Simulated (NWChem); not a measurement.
# C$_{5}$H$_{12}$; SMILES CCC(C)C

```xyz
17

C     -0.5108     1.8029     0.0000
C      0.7252     0.9129     0.0000
C      0.4673    -0.6016     0.0000
C     -0.2551    -1.0721    -1.2596
C     -0.2551    -1.0721     1.2596
H     -0.2265     2.8663     0.0000
H     -1.1403     1.6354    -0.8880
H     -1.1403     1.6354     0.8880
H      1.3456     1.1592     0.8798
H      1.3456     1.1592    -0.8798
H      1.4644    -1.0791     0.0000
H     -1.2821    -0.6756    -1.3124
H     -0.3298    -2.1707    -1.2858
H      0.2735    -0.7517    -2.1716
H     -1.2821    -0.6756     1.3124
H      0.2735    -0.7517     2.1716
H     -0.3298    -2.1707     1.2858
```
Atoms are numbered in this order, from 1.

Program: NWChem. Pople sets run with spherical d functions. Geometry: optimised at PBE0/def2-SVP.

Question: Order these runs by computing time, cheapest first, and give rough ratios: B3LYP/STO-3G; B3LYP/def2-TZVP; B3LYP/def2-SVP.

Answer: B3LYP/STO-3G (1), B3LYP/def2-SVP (3), B3LYP/def2-TZVP (10). Ratios are rough, from one shared machine; the cheapest took around 6 core-seconds (rough). What differs between the cheapest and the dearest: highest occupied level (eV) -7.39 → -8.58; orbital gap (eV) 17.19 → 9.31; dipole (D) 0.07 → 0.15.
